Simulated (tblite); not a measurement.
# C2H11GaN2: the cost of one run

Computed with tblite 0.8.0 and PySCF 2.14.0, with density-fitted response routines of our own, on a single molecule in the gas phase. Atoms are numbered from 0 throughout.

**1. The molecule as given**

16 atoms, charge 0, multiplicity 1; geometry from: force field or distance geometry start.

Bonds of the start (Å): C0–C1 1.49, C1–N2 1.41, N2–Ga3 1.85, Ga3–N4 1.93, C0–H5 1.09, C0–H6 1.11, C0–H7 1.14, C1–H8 1.12, C1–H9 1.12, N2–H10 1.03, Ga3–H11 1.60, Ga3–H12 1.62, N4–H13 1.04, N4–H14 1.04, N4–H15 1.04.

**2. Relaxing the molecule with GFN2-xTB**

The job: settings as JSON, then the geometry in Å.

```
{"job": {"kind": "relax", "xc": "GFN2-xTB", "basis": "xTB"}, "charge": 0, "multiplicity": 1}
C     -1.980500     0.302600     0.293200
C     -1.142400    -0.643600     1.082600
N     -0.158400    -1.256200     0.280400
Ga     1.090400    -0.238900    -0.622400
N      2.085100     0.967800     0.507700
H     -1.463800     0.582800    -0.627700
H     -2.982200    -0.129100     0.101200
H     -2.078800     1.248300     0.914000
H     -0.656100    -0.058600     1.909300
H     -1.830600    -1.386600     1.566600
H     -0.235700    -2.265400     0.081600
H      0.429200     0.623700    -1.795600
H      2.153300    -1.242400    -1.329600
H      2.956000     0.461700     0.783500
H      1.512700     1.172700     1.354600
H      2.294200     1.870200     0.024100
```

Command:

```sh
> OMP_NUM_THREADS=1 python probes_run.py task.json out
```

The driver reads the jobs from task.json and runs them one after another.

Q: Estimate the wall time and peak memory of this first job on 1 thread of Arm Neoverse N1, shared host.

About 1.6 s, with a peak of 0.18 GiB.
